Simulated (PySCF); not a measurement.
# AlBrClF: core binding energies at several levels of theory, part 3 of 3

PySCF 2.14.0. Atoms count from 0. Earlier steps stand in the parts before.

### Step 10. X-ray photoelectron lines: SCAN, non-relativistic

Job settings and geometry (Å):

```
{"job": {"kind": "xps", "x2c": false}, "charge": 0, "multiplicity": 1}
F     -0.087302     1.744609    -0.003230
Al    -0.026628     0.094024    -0.008843
Cl    -1.810205    -0.967574    -0.028049
Br     1.961531    -0.896570     0.006835
```

Method: delta-SCF UKS SCAN, pcX-2 on the ionised atom, pcseg-1 elsewhere, non-relativistic.

Standard output:

```text
ground state, core basis on atom 0 (F), 108 functions
  cycle   1  E = -3376.45610240  |g| = 7.42e-01
  cycle   2  E = -3376.09683680  |g| = 1.67e+00
  cycle   3  E = -3376.54554613  |g| = 1.40e-01
  cycle   4  E = -3376.54992348  |g| = 7.42e-02
  cycle   5  E = -3376.55132568  |g| = 1.65e-02
  cycle   6  E = -3376.55138208  |g| = 5.80e-03
  cycle   7  E = -3376.55138919  |g| = 9.94e-04
  cycle   8  E = -3376.55138925  |g| = 4.32e-04
  E(ground) = -3376.72893238 Eh
hole in F 1s of atom 0
  cycle   1  E = -3350.23438059  |g| = 2.58e+00
  cycle   2  E = -3350.20121814  |g| = 2.09e+00
  cycle   3  E = -3351.06703504  |g| = 3.31e-01
  cycle   4  E = -3351.06306865  |g| = 2.92e-01
  cycle   5  E = -3351.12400244  |g| = 2.23e-02
  cycle   6  E = -3351.12433013  |g| = 6.52e-03
  cycle   7  E = -3351.12435277  |g| = 2.17e-03
  cycle   8  E = -3351.12435651  |g| = 1.05e-03
  cycle   9  E = -3351.12435658  |g| = 2.81e-04
  E(ion) = -3351.30815242 Eh   <S^2> = 0.7564   hole on atom = 1.000   binding energy = 691.735 eV
ground state, core basis on atom 1 (Al), 119 functions
  cycle   1  E = -3376.55358610  |g| = 1.04e-01
  cycle   2  E = -3376.54996640  |g| = 1.81e-01
  cycle   3  E = -3376.55528435  |g| = 9.70e-03
  cycle   4  E = -3376.55528906  |g| = 5.55e-03
  cycle   5  E = -3376.55529632  |g| = 1.22e-03
  cycle   6  E = -3376.55529677  |g| = 1.04e-04
  E(ground) = -3376.69307133 Eh
hole in Al 1s of atom 1
  cycle   1  E = -3317.99784552  |g| = 3.95e+00
  cycle   2  E = -3317.58409726  |g| = 2.28e+00
  cycle   3  E = -3318.18858146  |g| = 1.06e+00
  cycle   4  E = -3318.92014253  |g| = 3.66e-01
  cycle   5  E = -3318.96222221  |g| = 2.17e-01
  cycle   6  E = -3318.98422686  |g| = 5.22e-02
  cycle   7  E = -3318.98510095  |g| = 1.37e-02
  cycle   8  E = -3318.98518488  |g| = 6.80e-03
  cycle   9  E = -3318.98521018  |g| = 2.30e-03
  cycle  10  E = -3318.98521601  |g| = 3.13e-04
  E(ion) = -3319.12215678 Eh   <S^2> = 0.7520   hole on atom = 1.000   binding energy = 1566.584 eV
hole in Al 2p of atom 1
  cycle   1  E = -3373.21520757  |g| = 1.07e+00
  cycle   2  E = -3372.76610858  |g| = 1.27e+00
  cycle   3  E = -3373.34857851  |g| = 4.45e-01
  cycle   4  E = -3373.48298779  |g| = 8.29e-02
  cycle   5  E = -3373.48588548  |g| = 2.50e-02
  cycle   6  E = -3373.48605621  |g| = 2.29e-02
  cycle   7  E = -3373.48627914  |g| = 4.31e-03
  cycle   8  E = -3373.48628300  |g| = 1.71e-03
  cycle   9  E = -3373.48628531  |g| = 7.09e-04
  cycle  10  E = -3373.48628532  |g| = 1.31e-04
  E(ion) = -3373.62871491 Eh   <S^2> = 0.7534   hole on atom = 1.004   binding energy = 83.385 eV
  2p3/2 = 83.024 eV   2p1/2 = 83.519 eV
ground state, core basis on atom 2 (Cl), 119 functions
  cycle   1  E = -3376.53665115  |g| = 4.82e-02
  cycle   2  E = -3376.53636551  |g| = 5.34e-02
  cycle   3  E = -3376.53695535  |g| = 1.27e-02
  cycle   4  E = -3376.53698317  |g| = 5.48e-03
  cycle   5  E = -3376.53699361  |g| = 1.16e-03
  cycle   6  E = -3376.53699227  |g| = 3.16e-04
  E(ground) = -3376.69137641 Eh
hole in Cl 1s of atom 2
  cycle   1  E = -3271.70051037  |g| = 5.42e+00
  cycle   2  E = -3272.31510682  |g| = 2.06e+00
  cycle   3  E = -3272.75526293  |g| = 6.16e-01
  cycle   4  E = -3272.87259539  |g| = 3.38e-01
  cycle   5  E = -3272.91906760  |g| = 1.29e-01
  cycle   6  E = -3272.92431807  |g| = 3.45e-02
  cycle   7  E = -3272.92461164  |g| = 2.10e-02
  cycle   8  E = -3272.92489751  |g| = 5.11e-03
  cycle   9  E = -3272.92490574  |g| = 7.36e-04
  cycle  10  E = -3272.92490714  |g| = 8.56e-05
  E(ion) = -3273.08899018 Eh   <S^2> = 0.7521   hole on atom = 1.000   binding energy = 2819.165 eV
hole in Cl 2p of atom 2
  cycle   1  E = -3368.45681436  |g| = 1.69e+00
  cycle   2  E = -3368.56498660  |g| = 1.15e+00
  cycle   3  E = -3368.87459133  |g| = 2.54e-01
  cycle   4  E = -3368.89648931  |g| = 1.78e-01
  cycle   5  E = -3368.91009979  |g| = 4.72e-02
  cycle   6  E = -3368.91076548  |g| = 2.09e-02
  cycle   7  E = -3368.91098814  |g| = 6.12e-03
  cycle   8  E = -3368.91100845  |g| = 1.23e-03
  cycle   9  E = -3368.91100774  |g| = 2.06e-04
  E(ion) = -3369.07637337 Eh   <S^2> = 0.7516   hole on atom = 1.001   binding energy = 207.215 eV
  2p3/2 = 206.640 eV   2p1/2 = 208.265 eV
```

Wall time 9.1 s (1 thread of Arm Neoverse V2, shared host); peak memory 0.48 GiB.

The holes in one table. −ε is the ground-state orbital energy:

```
       hole  stands for                    environment  ΔSCF (eV; 2p as the shell's mean)  −ε (eV)   ⟨S²⟩
  F1s on F0          F0          fluorine bonded to Al                             691.73    665.8  0.756
Al1s on Al1         Al1  aluminium bonded to Br, Cl, F                            1566.58   1517.7  0.752
Al2p on Al1         Al1  aluminium bonded to Br, Cl, F                              83.19     73.2  0.753
Cl1s on Cl2         Cl2          chlorine bonded to Al                            2819.16   2754.1  0.752
Cl2p on Cl2         Cl2          chlorine bonded to Al                             207.18    193.9  0.752
```

With the spin-orbit splitting: Al1 2p3/2 83.02, 2p1/2 83.52 eV; Cl2 2p3/2 206.64, 2p1/2 208.27 eV. The table gives each 2p level as the mean over the whole 2p shell (two parts 2p3/2, one part 2p1/2), which differs a little from the single hole in the log.

### Step 11. Summary of results

This closing draws on all 3 parts.

| quantity | value |
| --- | --- |
| point group | Cs |
| rotational constants (main isotopes) | 4.30, 1.34, 1.02 GHz |
| F1s binding energies, SCAN/pcX-2 | F0 692.38 eV |
| Al1s binding energies, SCAN/pcX-2 | Al1 1569.74 eV |
| Al2p binding energies, SCAN/pcX-2 | Al1 83.14 eV |
| Cl1s binding energies, SCAN/pcX-2 | Cl2 2829.21 eV |
| Cl2p binding energies, SCAN/pcX-2 | Cl2 207.19 eV |
| F1s binding energies, B3LYP/pcX-2 | F0 692.05 eV |
| Al1s binding energies, B3LYP/pcX-2 | Al1 1568.56 eV |
| Al2p binding energies, B3LYP/pcX-2 | Al1 83.17 eV |
| Cl1s binding energies, B3LYP/pcX-2 | Cl2 2826.77 eV |
| Cl2p binding energies, B3LYP/pcX-2 | Cl2 206.77 eV |
| F1s binding energies, PBE0/pcX-2 | F0 691.43 eV |
| Al1s binding energies, PBE0/pcX-2 | Al1 1567.80 eV |
| Al2p binding energies, PBE0/pcX-2 | Al1 82.93 eV |
| Cl1s binding energies, PBE0/pcX-2 | Cl2 2826.17 eV |
| Cl2p binding energies, PBE0/pcX-2 | Cl2 206.60 eV |
| F1s binding energies, PBE/pcX-2 | F0 691.13 eV |
| Al1s binding energies, PBE/pcX-2 | Al1 1566.54 eV |
| Al2p binding energies, PBE/pcX-2 | Al1 82.43 eV |
| Cl1s binding energies, PBE/pcX-2 | Cl2 2824.64 eV |
| Cl2p binding energies, PBE/pcX-2 | Cl2 206.10 eV |
| F1s binding energies, HF/pcX-2 | F0 691.63 eV |
| Al1s binding energies, HF/pcX-2 | Al1 1570.75 eV |
| Al2p binding energies, HF/pcX-2 | Al1 82.86 eV |
| Cl1s binding energies, HF/pcX-2 | Cl2 2830.31 eV |
| Cl2p binding energies, HF/pcX-2 | Cl2 206.76 eV |
| F1s binding energies, SCAN/pcX-1 | F0 692.56 eV |
| Al1s binding energies, SCAN/pcX-1 | Al1 1569.94 eV |
| Al2p binding energies, SCAN/pcX-1 | Al1 83.40 eV |
| Cl1s binding energies, SCAN/pcX-1 | Cl2 2829.24 eV |
| Cl2p binding energies, SCAN/pcX-1 | Cl2 207.30 eV |
| F1s binding energies, SCAN/def2-TZVP | F0 693.16 eV |
| Al1s binding energies, SCAN/def2-TZVP | Al1 1572.59 eV |
| Al2p binding energies, SCAN/def2-TZVP | Al1 83.46 eV |
| Cl1s binding energies, SCAN/def2-TZVP | Cl2 2833.38 eV |
| Cl2p binding energies, SCAN/def2-TZVP | Cl2 207.76 eV |
| F1s binding energies, SCAN/pcX-2, non-relativistic | F0 691.73 eV |
| Al1s binding energies, SCAN/pcX-2, non-relativistic | Al1 1566.58 eV |
| Al2p binding energies, SCAN/pcX-2, non-relativistic | Al1 83.19 eV |
| Cl1s binding energies, SCAN/pcX-2, non-relativistic | Cl2 2819.16 eV |
| Cl2p binding energies, SCAN/pcX-2, non-relativistic | Cl2 207.18 eV |

**Reading.** Relaxing lowered the energy by 0.071 eV in 6 steps; the close pair that moved most is Al1–Cl2, from 2.024 to 2.076 Å.
